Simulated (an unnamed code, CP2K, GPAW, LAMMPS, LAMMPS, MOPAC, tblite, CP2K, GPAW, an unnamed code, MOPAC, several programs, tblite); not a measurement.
# What cheap methods get right for KNaCl2

KNaCl2 is computed with 12 methods, from the cheapest up to r2SCAN.

Method: no spin polarisation, static lattice; gaps from single points on the cell relaxed beforehand with r²SCAN, in LAMMPS, MOPAC, tblite, CP2K, GPAW, the unnamed code (versions at each run).

1 further run of the same task is left out (set aside as unsound or not needed).

### 1 Starting point

It takes space group R-3m (No. 166, trigonal). Conventional cell: a = 4.186 Å, b = 4.186 Å, c = 20.834 Å, α = 90.00°, β = 90.00°, γ = 120.00°. Na (site symmetry -3m) has 6 Cl at 2.87 Å as nearest neighbours. K (site symmetry -3m) is surrounded by 6 Cl at 3.09 Å. Around Cl (site symmetry 3m) lie 3 Na at 2.87 Å and 3 K at 3.09 Å.

Structure file:

```
Na K Cl
1.0
     2.09324    1.20853    6.94452
    -2.09324    1.20853    6.94452
     0.00000   -2.41707    6.94452
Na K Cl
1 1 2
Cartesian
  2.0932 1.2085 6.9445
  0.0000 0.0000 10.4168
  0.0000 0.0000 5.4018
  0.0000 0.0000 15.4317
```

The structure type (ordered alloy on rocksalt lattice) is imposed and need not be the compound's stable one.

### 2 PM6 (semi-empirical, MOPAC 23.2.5)

The gap of PM6 and PM7 is a difference of Hartree-Fock-like orbital energies, with no screening; it often comes out too large, and it hangs on the parameters.

run.mop reads:

```
PM6 1SCF GRADIENTS AUX(PRECISION=6) THREADS=1
crystal as a cluster of 3x3x1 conventional cells

Na 2.093243 1 1.208534 1 6.944519 1
K 0.000000 1 -0.000000 1 10.416778 1
Cl 0.000000 1 -0.000000 1 5.401818 1
Cl 0.000000 1 -0.000000 1 15.431738 1
Na 0.000000 1 4.834137 1 6.944519 1
K -2.093243 1 3.625603 1 10.416778 1
Cl -2.093243 1 3.625603 1 5.401818 1
Cl -2.093243 1 3.625603 1 15.431738 1
Na -2.093243 1 8.459740 1 6.944519 1
K -4.186486 1 7.251206 1 10.416778 1
Cl -4.186486 1 7.251206 1 5.401818 1
Cl -4.186486 1 7.251206 1 15.431738 1
Na 6.279728 1 1.208534 1 6.944519 1
K 4.186486 1 -0.000000 1 10.416778 1
Cl 4.186486 1 -0.000000 1 5.401818 1
Cl 4.186486 1 -0.000000 1 15.431738 1
Na 4.186486 1 4.834137 1 6.944519 1
K 2.093243 1 3.625603 1 10.416778 1
Cl 2.093243 1 3.625603 1 5.401818 1
Cl 2.093243 1 3.625603 1 15.431738 1
Na 4.186486 1 2.417069 1 13.889037 1
K 2.093243 1 1.208534 1 17.361297 1
Cl 2.093243 1 1.208534 1 12.346337 1
Cl 2.093243 1 1.208534 1 1.542701 1
Na 2.093243 1 8.459740 1 6.944519 1
K 0.000000 1 7.251206 1 10.416778 1
Cl 0.000000 1 7.251206 1 5.401818 1
Cl 0.000000 1 7.251206 1 15.431738 1
Na 2.093243 1 6.042671 1 13.889037 1
K 0.000000 1 4.834137 1 17.361297 1
Cl 0.000000 1 4.834137 1 12.346337 1
Cl 0.000000 1 4.834137 1 1.542701 1
Na 2.093243 1 3.625603 1 0.000000 1
K 0.000000 1 2.417069 1 3.472259 1
Cl 0.000000 1 2.417069 1 19.290856 1
Cl 0.000000 1 2.417069 1 8.487219 1
Na 0.000000 1 9.668274 1 13.889037 1
K -2.093243 1 8.459740 1 17.361297 1
Cl -2.093243 1 8.459740 1 12.346337 1
Cl -2.093243 1 8.459740 1 1.542701 1
Na 0.000000 1 7.251206 1 0.000000 1
K -2.093243 1 6.042671 1 3.472259 1
Cl -2.093243 1 6.042671 1 19.290856 1
Cl -2.093243 1 6.042671 1 8.487219 1
Na 4.186486 1 0.000000 1 0.000000 1
K -4.186486 1 9.668274 1 3.472259 1
Cl -4.186486 1 9.668274 1 19.290856 1
Cl -4.186486 1 9.668274 1 8.487219 1
Na 10.466214 1 1.208534 1 6.944519 1
K 8.372971 1 -0.000000 1 10.416778 1
Cl 8.372971 1 -0.000000 1 5.401818 1
Cl 8.372971 1 -0.000000 1 15.431738 1
Na 8.372971 1 4.834137 1 6.944519 1
K 6.279728 1 3.625603 1 10.416778 1
Cl 6.279728 1 3.625603 1 5.401818 1
Cl 6.279728 1 3.625603 1 15.431738 1
Na 8.372971 1 2.417069 1 13.889037 1
K 6.279728 1 1.208534 1 17.361297 1
Cl 6.279728 1 1.208534 1 12.346337 1
Cl 6.279728 1 1.208534 1 1.542701 1
Na 6.279728 1 8.459740 1 6.944519 1
K 4.186486 1 7.251206 1 10.416778 1
Cl 4.186486 1 7.251206 1 5.401818 1
Cl 4.186486 1 7.251206 1 15.431738 1
Na 6.279728 1 6.042671 1 13.889037 1
K 4.186486 1 4.834137 1 17.361297 1
Cl 4.186486 1 4.834137 1 12.346337 1
Cl 4.186486 1 4.834137 1 1.542701 1
Na 6.279728 1 3.625603 1 0.000000 1
K 4.186486 1 2.417069 1 3.472259 1
Cl 4.186486 1 2.417069 1 19.290856 1
Cl 4.186486 1 2.417069 1 8.487219 1
Na 4.186486 1 9.668274 1 13.889037 1
K 2.093243 1 8.459740 1 17.361297 1
Cl 2.093243 1 8.459740 1 12.346337 1
Cl 2.093243 1 8.459740 1 1.542701 1
Na 4.186486 1 7.251206 1 0.000000 1
K 2.093243 1 6.042671 1 3.472259 1
Cl 2.093243 1 6.042671 1 19.290856 1
Cl 2.093243 1 6.042671 1 8.487219 1
Na 8.372971 1 0.000000 1 0.000000 1
K 0.000000 1 9.668274 1 3.472259 1
Cl 0.000000 1 9.668274 1 19.290856 1
Cl 0.000000 1 9.668274 1 8.487219 1
Na 0.000000 1 2.417069 1 13.889037 1
K 10.466214 1 1.208534 1 17.361297 1
Cl 10.466214 1 1.208534 1 12.346337 1
Cl 10.466214 1 1.208534 1 1.542701 1
Na -2.093243 1 6.042671 1 13.889037 1
K 8.372971 1 4.834137 1 17.361297 1
Cl 8.372971 1 4.834137 1 12.346337 1
Cl 8.372971 1 4.834137 1 1.542701 1
Na -2.093243 1 3.625603 1 0.000000 1
K 8.372971 1 2.417069 1 3.472259 1
Cl 8.372971 1 2.417069 1 19.290856 1
Cl 8.372971 1 2.417069 1 8.487219 1
Na -4.186486 1 9.668274 1 13.889037 1
K 6.279728 1 8.459740 1 17.361297 1
Cl 6.279728 1 8.459740 1 12.346337 1
Cl 6.279728 1 8.459740 1 1.542701 1
Na -4.186486 1 7.251206 1 0.000000 1
K 6.279728 1 6.042671 1 3.472259 1
Cl 6.279728 1 6.042671 1 19.290856 1
Cl 6.279728 1 6.042671 1 8.487219 1
Na 0.000000 1 0.000000 1 0.000000 1
K 4.186486 1 9.668274 1 3.472259 1
Cl 4.186486 1 9.668274 1 19.290856 1
Cl 4.186486 1 9.668274 1 8.487219 1
Tv 12.559457 1 0.000000 1 0.000000 1
Tv -6.279728 1 10.876809 1 0.000000 1
Tv 0.000000 1 -0.000000 1 20.833556 1
```

Command:

```console
$ mopac run.mop
```

What it wrote, cut to the lines that bear on the results:

```text
[...]
          CARTESIAN COORDINATES
    NO.       ATOM           X           Y           Z
     1        Na          2.0932      1.2085      6.9445
     2         K          0.0000     -0.0000     10.4168
     3        Cl          0.0000     -0.0000      5.4018
     4        Cl          0.0000     -0.0000     15.4317
     5        Na          0.0000      4.8341      6.9445
     6         K         -2.0932      3.6256     10.4168
     7        Cl         -2.0932      3.6256      5.4018
     8        Cl         -2.0932      3.6256     15.4317
     9        Na         -2.0932      8.4597      6.9445
    10         K         -4.1865      7.2512     10.4168
    11        Cl         -4.1865      7.2512      5.4018
[...]
           Empirical Formula: Na27 K27 Cl54  =   108 atoms
[...]
     SCF FIELD WAS ACHIEVED
[...]
                                                       MOPAC v23.2.5 Linux
          FINAL HEAT OF FORMATION =      -5083.46630 KCAL/MOL =  -21269.22301 KJ/MOL
          H.o.F. per unit cell    =       -188.27653 KCAL, for 27 unit cells, unit cell = Na1 K1 Cl2
          GRADIENT NORM           =        422.07381          =       40.61407 PER ATOM
          IONIZATION POTENTIAL    =          4.218776 EV
          HOMO LUMO ENERGIES (EV) =         -4.219  6.382
          NO. OF FILLED LEVELS    =        216
          MOLECULAR WEIGHT        =       3590.8399         POINT GROUP:  C1
          VOLUME OF UNIT CELL     =       2846.006 CUBIC ANGSTROMS
          DENSITY                 =          2.095 GRAMS/CC
                              A   =         12.559 ANGSTROMS
                              B   =         12.559 ANGSTROMS
                              C   =         20.834 ANGSTROMS
[...]
              NET ATOMIC CHARGES AND DIPOLE CONTRIBUTIONS
  ATOM NO.   TYPE          CHARGE      No. of ELECS.   s-Pop       p-Pop       d-Pop
    1         Na           0.697725        0.3023     0.09680     0.20547
    2          K           0.746670        0.2533     0.00056     0.25277
    3         Cl          -0.722199        7.7222     1.99628     5.72556     0.00035
    4         Cl          -0.722206        7.7222     1.99628     5.72557     0.00035
    5         Na           0.697724        0.3023     0.09680     0.20548
    6          K           0.746663        0.2533     0.00056     0.25277
    7         Cl          -0.722200        7.7222     1.99628     5.72556     0.00035
    8         Cl          -0.722192        7.7222     1.99628     5.72555     0.00035
    9         Na           0.697725        0.3023     0.09680     0.20547
   10          K           0.746658        0.2533     0.00056     0.25278
   11         Cl          -0.722194        7.7222     1.99628     5.72556     0.00035
   12         Cl          -0.722191        7.7222     1.99628     5.72555     0.00035
[...]
 * JOB ENDED NORMALLY *
[...]
```

Gap 10.60 eV. The 108 atoms of the cluster fold only a few k-points onto the zone centre, so gap and energy may not be converged in the cluster's size.

### 3 GFN2-xTB (tight binding, tblite 0.8.0)

run.py reads:

```python
import json
from ase import Atoms
from ase.build import make_supercell
from ase.units import Bohr, GPa, Hartree
from tblite.interface import Calculator

atoms = Atoms(['Na', 'K', 'Cl', 'Cl'],
              cell=[[2.093243, 1.208534, 6.944519], [-2.093243, 1.208534, 6.944519], [0.0, -2.417069, 6.944519]],
              scaled_positions=[[1.0, 0.0, -0.0], [0.5, 0.5, 0.5], [0.259284, 0.259284, 0.259284], [0.740716, 0.740716, 0.740716]],
              pbc=True)
cluster = make_supercell(atoms, [[3, -3, 0], [0, 3, -3], [1, 1, 1]])
calc = Calculator('GFN2-xTB', cluster.numbers, cluster.positions / Bohr, lattice=cluster.cell[:] / Bohr, periodic=cluster.pbc)
calc.set('temperature', 0.02 / Hartree)
calc.set('max-iter', 150)
res = calc.singlepoint()
levels = res.get('orbital-energies') * Hartree
nv = round(res.get('orbital-occupations').sum() / 2)
cells = len(cluster) // len(atoms)
out = {'energy_per_cell': res.get('energy') * Hartree / cells, 'homo': levels[nv - 1], 'lumo': levels[nv],
       'stress': (-res.get('virial') * Hartree / cluster.get_volume() / GPa).tolist(), 'charges': res.get('charges')[:len(atoms)].tolist(), 'electrons': 2 * nv / cells}
json.dump(out, open('results.json', 'w'))
for key, value in out.items():
    print(key, value)
```

Command:

```console
$ python run.py
```

What it wrote:

```text
------------------------------------------------------------
  cycle        total energy    energy error   density error
------------------------------------------------------------
      1     -261.0911890917  -2.6120092E+02   5.5444600E-01
      2     -262.7136219416  -1.6224328E+00   3.5934859E-01
      3     -263.5818726244  -8.6825068E-01   1.9001069E-01
      4     -263.4884836635   9.3388961E-02   6.6198009E-01
      5     -263.9524752783  -4.6399161E-01   4.9675737E-01
      6     -264.3583496515  -4.0587437E-01   6.3771645E-02
      7     -264.3675546061  -9.2049547E-03   6.5432554E-02
      8     -264.2922738034   7.5280803E-02   2.3345735E-01
      9     -264.3764721385  -8.4198335E-02   3.0161354E-02
     10     -264.3792571389  -2.7850003E-03   2.8966541E-02
     11     -264.3814465056  -2.1893667E-03   8.7594591E-03
     12     -264.3814756896  -2.9184014E-05   1.3347211E-02
     13     -264.3815059495  -3.0259968E-05   7.3436990E-03
     14     -264.3815401577  -3.4208169E-05   2.5567378E-03
     15     -264.3815470613  -6.9035799E-06   6.6913488E-04
     16     -264.3815473218  -2.6052186E-07   9.6152766E-05
     17     -264.3815473409  -1.9044137E-08   7.4969595E-05
     18     -264.3815473352   5.6709268E-09   9.0669983E-05
     19     -264.3815473202   1.4955333E-08   1.1156617E-04
     20     -264.3815473277  -7.5032176E-09   9.4576579E-05
     21     -264.3815473429  -1.5137857E-08   6.6752978E-05
     22     -264.3815473559  -1.3034537E-08   2.5077299E-05
     23     -264.3815473572  -1.3241674E-09   1.2390323E-05
------------------------------------------------------------

energy_per_cell -266.45142010581753
homo -13.008059040928105
lumo -11.790309939670637
stress [[0.25998227071881247, -0.0006947894233762068, 2.862312932516263e-06], [-0.0006947894233763247, 0.25918067922583116, 1.4028442320344398e-06], [2.862312932399126e-06, 1.4028442320517036e-06, -0.8854534762533687]]
charges [0.7001084352347662, 0.5932498481920019, -0.6466733892824489, -0.6466737905961933]
electrons 16.0
```

Gap 1.22 eV; pressure -0.1 GPa. The 108 atoms of the cluster fold only a few k-points onto the zone centre, so gap and energy may not be converged in the cluster's size.

Further single points at scaled volumes (the reference cell, shape and fractional coordinates held; logs not shown):

```csv
volume (Å³/atom),"energy (meV/atom, from the lowest)"
23.19,19.0
24.77,3.5
26.35,0.0
27.93,5.0
29.51,16.7
```

A third-order Birch-Murnaghan fit gives V₀ = 26.14 Å³ an atom and B₀ = 15 GPa, with shape and fractional coordinates held.

### 4 PBE/single-zeta (small basis, GPAW 26.7.0)

A small atomic basis brings errors of its own in gap and pressure, and the grid adds noise to the pressure.

run.py reads:

```python
import json
from ase import Atoms
from gpaw import GPAW, PW, FermiDirac

atoms = Atoms(['Na', 'K', 'Cl', 'Cl'],
              cell=[[2.093243, 1.208534, 6.944519], [-2.093243, 1.208534, 6.944519], [0.0, -2.417069, 6.944519]],
              scaled_positions=[[1.0, 0.0, -0.0], [0.5, 0.5, 0.5], [0.259284, 0.259284, 0.259284], [0.740716, 0.740716, 0.740716]],
              pbc=True)
calc = GPAW(mode='lcao', basis='sz(dzp)', h=0.2, xc='PBE', kpts={'size': (6, 6, 6), 'gamma': True},
            occupations=FermiDirac(0.02), maxiter=100, legacy_gpaw=True, txt='gpaw.txt')
atoms.calc = calc
res = {'energy': atoms.get_potential_energy(force_consistent=True)}
res['electrons'] = calc.get_number_of_electrons()
res['k'] = calc.get_ibz_k_points().tolist()
res['levels'] = [calc.get_eigenvalues(kpt=i).tolist() for i in range(len(res['k']))]
points = [[0.0, 0.0, 0.0], [0.5, 0.5, 0.5], [0.813143, 0.186857, 0.5], [0.5, -0.186857, 0.186857], [0.5, 0.0, 0.0], [0.343428, -0.343428, 0.0], [0.656572, 0.0, 0.343428], [0.5, 0.0, 0.5]]
bands = calc.fixed_density(kpts=points, symmetry='off', txt='bands.txt')
res['points'] = [bands.get_eigenvalues(kpt=i).tolist() for i in range(len(points))]
json.dump(res, open('results.json', 'w'))
print('free energy (eV):', round(res['energy'], 5))
```

Command:

```console
$ python run.py
```

What it wrote, cut to the lines that bear on the results:

```text
[...]
    cutoffs:
[...]
  Total Charge: 0.000000
[...]
Number of atoms: 4
[...]
Number of bands in calculation: 20
Number of valence electrons: 30
[...]
iter:   1    -5.397049        c
[...]
iter:   7    -5.264761c       c -4.19c
Converged after 7 iterations.
Dipole moment: (0.000000, 0.000010, 0.981415) |e|*Ang
Energy contributions relative to reference atoms: (reference = -45910.762508)
Kinetic:        +26.884928
Potential:      -26.165761
External:        +0.000000
XC:             -14.507987
Entropy (-ST):   -0.000000
Local:           +8.524058
SIC:             +0.000000
--------------------------
Free energy:     -5.264761
Extrapolated:    -5.264761
[...]
 Kpt  Band  Eigenvalues  Occupancy
  0    13      0.21841    2.00000
  0    14      0.21921    2.00000
  0    15      4.99094    0.00000
  0    16      8.04421    0.00000
  1    13     -0.06785    2.00000
  1    14      0.16617    2.00000
  1    15      5.71112    0.00000
  1    16      8.55089    0.00000
Fermi level: 2.13343
Gap: 4.772 eV
Transition (v -> c):
  (s=0, k=0, n=14, [0.00, 0.00, 0.00]) -> (s=0, k=0, n=15, [0.00, 0.00, 0.00])
No difference between direct/indirect transitions
free energy (eV): -5.26476
```

It took 47 s on 1 thread of Arm Neoverse V2, shared host; peak memory 0.16 GiB.

Gap 4.77 eV.

### 5 PBE/SZV (small basis, CP2K 2026.2)

run.inp reads:

```
&GLOBAL
 PROJECT run
 RUN_TYPE ENERGY_FORCE
 PRINT_LEVEL LOW
&END GLOBAL
&FORCE_EVAL
 METHOD QS
 STRESS_TENSOR ANALYTICAL
 &DFT
  BASIS_SET_FILE_NAME BASIS_MOLOPT
  POTENTIAL_FILE_NAME GTH_POTENTIALS
  &QS
   EXTRAPOLATION USE_GUESS
  &END QS
  &MGRID
   CUTOFF 700
   REL_CUTOFF 50
  &END MGRID
  &XC
   &XC_FUNCTIONAL PBE
   &END XC_FUNCTIONAL
  &END XC
  &KPOINTS
   SCHEME MONKHORST-PACK 5 5 5
   SYMMETRY F
   FULL_GRID F
  &END KPOINTS
  &SCF
   ADDED_MOS 10
   EPS_SCF 1e-6
   MAX_SCF 80
   &DIAGONALIZATION
   &END DIAGONALIZATION
   &MIXING
    METHOD BROYDEN_MIXING
    ALPHA 0.3
   &END MIXING
   &SMEAR
    METHOD FERMI_DIRAC
    ELECTRONIC_TEMPERATURE [K] 232
   &END SMEAR
   &PRINT
    &ITERATION_INFO
    &END ITERATION_INFO
   &END PRINT
  &END SCF
  &PRINT
   &BAND_STRUCTURE
    FILE_NAME bands.bs
    ADDED_MOS 6
    &KPOINT_SET
     UNITS B_VECTOR
     SPECIAL_POINT 0.00000000 0.00000000 0.00000000
     NPOINTS 0
    &END KPOINT_SET
    &KPOINT_SET
     UNITS B_VECTOR
     SPECIAL_POINT 0.50000000 0.50000000 0.50000000
     NPOINTS 0
    &END KPOINT_SET
    &KPOINT_SET
     UNITS B_VECTOR
     SPECIAL_POINT 0.81314305 0.18685695 0.50000000
     NPOINTS 0
    &END KPOINT_SET
    &KPOINT_SET
     UNITS B_VECTOR
     SPECIAL_POINT 0.50000000 -0.18685695 0.18685695
     NPOINTS 0
    &END KPOINT_SET
    &KPOINT_SET
     UNITS B_VECTOR
     SPECIAL_POINT 0.50000000 0.00000000 0.00000000
     NPOINTS 0
    &END KPOINT_SET
    &KPOINT_SET
     UNITS B_VECTOR
     SPECIAL_POINT 0.34342847 -0.34342847 0.00000000
     NPOINTS 0
    &END KPOINT_SET
    &KPOINT_SET
     UNITS B_VECTOR
     SPECIAL_POINT 0.65657153 0.00000000 0.34342847
     NPOINTS 0
    &END KPOINT_SET
    &KPOINT_SET
     UNITS B_VECTOR
     SPECIAL_POINT 0.50000000 0.00000000 0.50000000
     NPOINTS 0
    &END KPOINT_SET
    &KPOINT_SET
     UNITS B_VECTOR
     SPECIAL_POINT 0.25000000 0.00000000 0.00000000
     NPOINTS 0
    &END KPOINT_SET
    &KPOINT_SET
     UNITS B_VECTOR
     SPECIAL_POINT 0.00000000 0.25000000 0.00000000
     NPOINTS 0
    &END KPOINT_SET
    &KPOINT_SET
     UNITS B_VECTOR
     SPECIAL_POINT 0.00000000 0.00000000 0.25000000
     NPOINTS 0
    &END KPOINT_SET
    &KPOINT_SET
     UNITS B_VECTOR
     SPECIAL_POINT 0.25000000 0.25000000 0.00000000
     NPOINTS 0
    &END KPOINT_SET
    &KPOINT_SET
     UNITS B_VECTOR
     SPECIAL_POINT 0.25000000 0.00000000 0.25000000
     NPOINTS 0
    &END KPOINT_SET
    &KPOINT_SET
     UNITS B_VECTOR
     SPECIAL_POINT 0.00000000 0.25000000 0.25000000
     NPOINTS 0
    &END KPOINT_SET
    &KPOINT_SET
     UNITS B_VECTOR
     SPECIAL_POINT 0.25000000 0.25000000 0.25000000
     NPOINTS 0
    &END KPOINT_SET
   &END BAND_STRUCTURE
  &END PRINT
 &END DFT
 &SUBSYS
  &CELL
   A 7.35313270 0.00000000 0.00000000
   B 6.16135074 4.01326769 0.00000000
   C 6.16135074 1.82967777 3.57191781
  &END CELL
  &COORD
   SCALED
   Na 1.00000000 0.00000000 -0.00000000
   K 0.50000000 0.50000000 0.50000000
   Cl 0.25928450 0.25928450 0.25928450
   Cl 0.74071550 0.74071550 0.74071550
  &END COORD
  &KIND Na
   BASIS_SET SZV-MOLOPT-SR-GTH
   POTENTIAL GTH-PBE
  &END KIND
  &KIND K
   BASIS_SET SZV-MOLOPT-SR-GTH
   POTENTIAL GTH-PBE
  &END KIND
  &KIND Cl
   BASIS_SET SZV-MOLOPT-SR-GTH
   POTENTIAL GTH-PBE
  &END KIND
 &END SUBSYS
 &PRINT
  &STRESS_TENSOR
  &END STRESS_TENSOR
  &FORCES
  &END FORCES
 &END PRINT
&END FORCE_EVAL
```

Command:

```console
$ cp2k.psmp -i run.inp
```

What it wrote, cut to the lines that bear on the results:

```text
[...]
 CP2K| version string:                                       CP2K version 2026.2
[...]
                             - Atoms:                                          4
[...]
                             - Spherical basis functions:                     18
[...]
 Number of electrons:                                                         32
[...]
     1 NoMix/Diag. 0.30E+00     0.89524889      -106.2308787310 -1.06E+02
[...]
    12 Broy./Diag. 0.30E+00     0.00000038      -106.1859570808  2.61E-06
  *** SCF run converged in    12 steps ***
[...]
  Overlap energy of the core charge distribution:               0.00000000000000
  Self energy of the core charge distribution:               -251.49438722718733
  Core Hamiltonian energy:                                     64.26791948668240
  Hartree energy:                                              98.71061679596929
  Exchange-correlation energy:                                -17.67010613629286
  Electronic entropic energy:                                  -0.00000000000000
  Fermi energy:                                                 0.09724763958499
  Total energy:                                              -106.18595708082849
  Total energy (extrapolated to T->0):                       -106.18595708082849
[...]
 ENERGY| Total FORCE_EVAL ( QS ) energy [hartree]           -106.185959071922639
 FORCES| Atomic forces [hartree/bohr]
 FORCES|   Atom     x               y               z               |f|
 FORCES|      1  1.25768012E-08 -8.75977069E-09 -9.36845016E-09   1.79632227E-08
 FORCES|      2 -2.37918813E-08 -4.93334430E-09 -5.65666268E-09   2.49477321E-08
 FORCES|      3  8.57486043E-04  2.54538383E-04  1.55588113E-04   9.07898543E-04
 FORCES|      4 -8.57474879E-04 -2.54524699E-04 -1.55573098E-04   9.07881589E-04
 FORCES| Sum    -5.06926767E-11 -8.94057701E-12 -1.01728909E-11
 FORCES| Total atomic force                                       5.24706499E-11
[...]
```

Gap 4.06 eV; pressure 1.5 GPa.

Further single points at scaled volumes (the reference cell, shape and fractional coordinates held; logs not shown):

```csv
volume (Å³/atom),"energy (meV/atom, from the lowest)"
23.19,81.7
24.77,31.2
26.35,6.4
27.93,0.0
29.51,8.0
```

A third-order Birch-Murnaghan fit gives V₀ = 27.76 Å³ an atom and B₀ = 26 GPa, with shape and fractional coordinates held.

[end of part 1 of 2]
